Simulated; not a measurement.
**CN (SMILES [C]#N) at U-wB97X/cc-pVTZ**

What is the electronic atomisation energy of CN at U-wB97X/cc-pVTZ? 

Program for the calculation: unnamed code.

28 further runs of the same task are left out: 28 set aside as unsound or not needed.

**1. The structure to begin with**

CN: 2 atoms, total charge 0, spin state doublet. SMILES: `[C]#N`. The shape is that of a PBE0-D4/def2-TZVP optimisation.

Bond lengths: C1–N2 1.160 Å.

**2. A single-point energy at U-wB97X/cc-pVTZ**

Contents of input.yaml:

```yaml
crystal:
  periodic: [false, false, false]
  atoms:
    - {symbol: C, position_ang: [0.495600, -0.160400, 0.255200]}
    - {symbol: "N", position_ang: [-0.495600, 0.160400, -0.255200]}
basis:
  gaussian: {orbitals: cc-pVTZ}
magnetization: {spin_polarized: true, initial_magnetization: 1}
hamiltonian: {xc: {name: wB97X}}
accuracy: high
output: {orbitals: {seedname: orbitals}}
```

Launch:

```console
$ dft run input.yaml --threads 1 --pin off --max-ram 3480MiB --events-out events.jsonl --progress --plain --runs-dir runs
```

The log of the run:

```text
Warning: RAYON_NUM_THREADS=1 ignored (pool sized by the plan → 1); use --threads N
Functional definition: wB97X
  name "wB97X"
  parameter omega = 0.3/bohr
  parameter cx = 0.157706
  parameter cx1 = 0.726479
  parameter cx2 = 1.04760
  parameter cx3 = -5.70635
  parameter cx4 = 13.2794
  parameter css1 = -4.33879
  parameter css2 = 18.2308
  parameter css3 = -31.7430
  parameter css4 = 17.2901
  parameter cos1 = 2.37031
  parameter cos2 = -11.3995
  parameter cos3 = 6.58405
  parameter cos4 = -3.78132
  exchange = spin_sum(e_x_unif_sr(omega)*poly(b97_u_x, 1 - cx, cx1, cx2, cx3, cx4)) + cx*exact_x_sr(omega)
      + exact_x_lr(omega)
  correlation = spin_sum(e_c_pw_same_spin*poly(b97_u_same, 1, css1, css2, css3, css4))
      + integral(e_c_pw_opposite_spin*poly(b97_u_opposite, 1, cos1, cos2, cos3, cos4))
857 factors; integrals over basis functions are off by at most 3.0e-9 eV
172 factors; integrals over basis functions are off by at most 1.4e-9 eV
mean field evaluation 1: about -2520.6394 eV, gradient 2.4e1 eV
mean field evaluation 2: about -2516.7054 eV, gradient 3.9e1 eV
mean field evaluation 4: about -2522.7632 eV, gradient 9.1e-1 eV
mean field evaluation 8: about -2522.8176 eV, gradient 1.8e-1 eV
mean field evaluation 16: about -2522.8187 eV, gradient 2.5e-4 eV
mean field -2522.81873761 eV, -92.7118785793 hartree, gradient 5.2e-8 eV, S^2 0.764665; 1 other end points of the search recorded, 0 dependent functions left out
reference -2522.81873611 eV, -92.7118785239 hartree; 7, 6 occupied and 53, 54 virtual orbitals, 857 factors
Total energy: -2522.81873611 eV, -92.7118785239 hartree
```

Wall time 8.7 s (1 thread of Arm Neoverse V1, shared host); peak memory 0.23 GiB.

**3. The C atom, same level**

Contents of input.yaml:

```yaml
crystal:
  periodic: [false, false, false]
  atoms:
    - {symbol: C, position_ang: [0.000000, 0.000000, 0.000000]}
basis:
  gaussian: {orbitals: cc-pVTZ}
magnetization: {spin_polarized: true, initial_magnetization: 2}
hamiltonian: {xc: {name: wB97X}}
accuracy: high
```

Launch:

```console
$ dft run input.yaml --threads 1 --pin off --max-ram 3480MiB --events-out events.jsonl --progress --plain --runs-dir runs
```

The log of the run (excerpt; [...] marks lines left out):

```text
Warning: RAYON_NUM_THREADS=1 ignored (pool sized by the plan → 1); use --threads N
Functional definition: wB97X
  name "wB97X"
[...]
      + exact_x_lr(omega)
[...]
      + integral(e_c_pw_opposite_spin*poly(b97_u_opposite, 1, cos1, cos2, cos3, cos4))
301 factors; integrals over basis functions are off by at most 2.3e-9 eV
114 factors; integrals over basis functions are off by at most 2.4e-9 eV
[...]
mean field -1029.81934342 eV, -37.8451628340 hartree, gradient 1.1e-8 eV, S^2 2.005307; 0 other end points of the search recorded, 0 dependent functions left out
reference -1029.81934318 eV, -37.8451628252 hartree; 4, 2 occupied and 26, 28 virtual orbitals, 301 factors
Total energy: -1029.81934318 eV, -37.8451628252 hartree
```

Wall time 1.8 s (1 thread of Arm Neoverse V1, shared host); peak memory 0.13 GiB.

**4. The N atom, same level**

Contents of input.yaml:

```yaml
basis:
  gaussian:
    orbitals: cc-pVTZ
crystal:
  periodic: [false, false, false]
  atoms:
    - {symbol: N, position_ang: [0.000000, 0.000000, 0.000000]}
accuracy: high
magnetization:
  spin_polarized: true
  initial_magnetization: 3
hamiltonian:
  xc: {name: wB97X}
```

Run the same way, it converges to -54.58939 Eh (log not shown).

**5. Summary of results**

At U-wB97X/cc-pVTZ:

| quantity | value |
| --- | --- |
| molecule: total energy | -92.71188 Eh |
| molecule: HOMO energy (highest over α and β) | -13.30 eV |
| molecule: LUMO energy (lowest over α and β) | -4.18 eV |
| molecule: ⟨S²⟩ | 0.765 |
| C atom: total energy | -37.84516 Eh |
| C atom: ⟨S²⟩ | 2.005 |
| N atom: total energy | -54.58939 Eh |
| N atom: ⟨S²⟩ | 3.756 |
| electronic atomisation energy | 7.546 eV |

Taking the molecule apart into free atoms costs 7.55 eV (728 kJ/mol), before zero-point energy and without spin-orbit coupling.
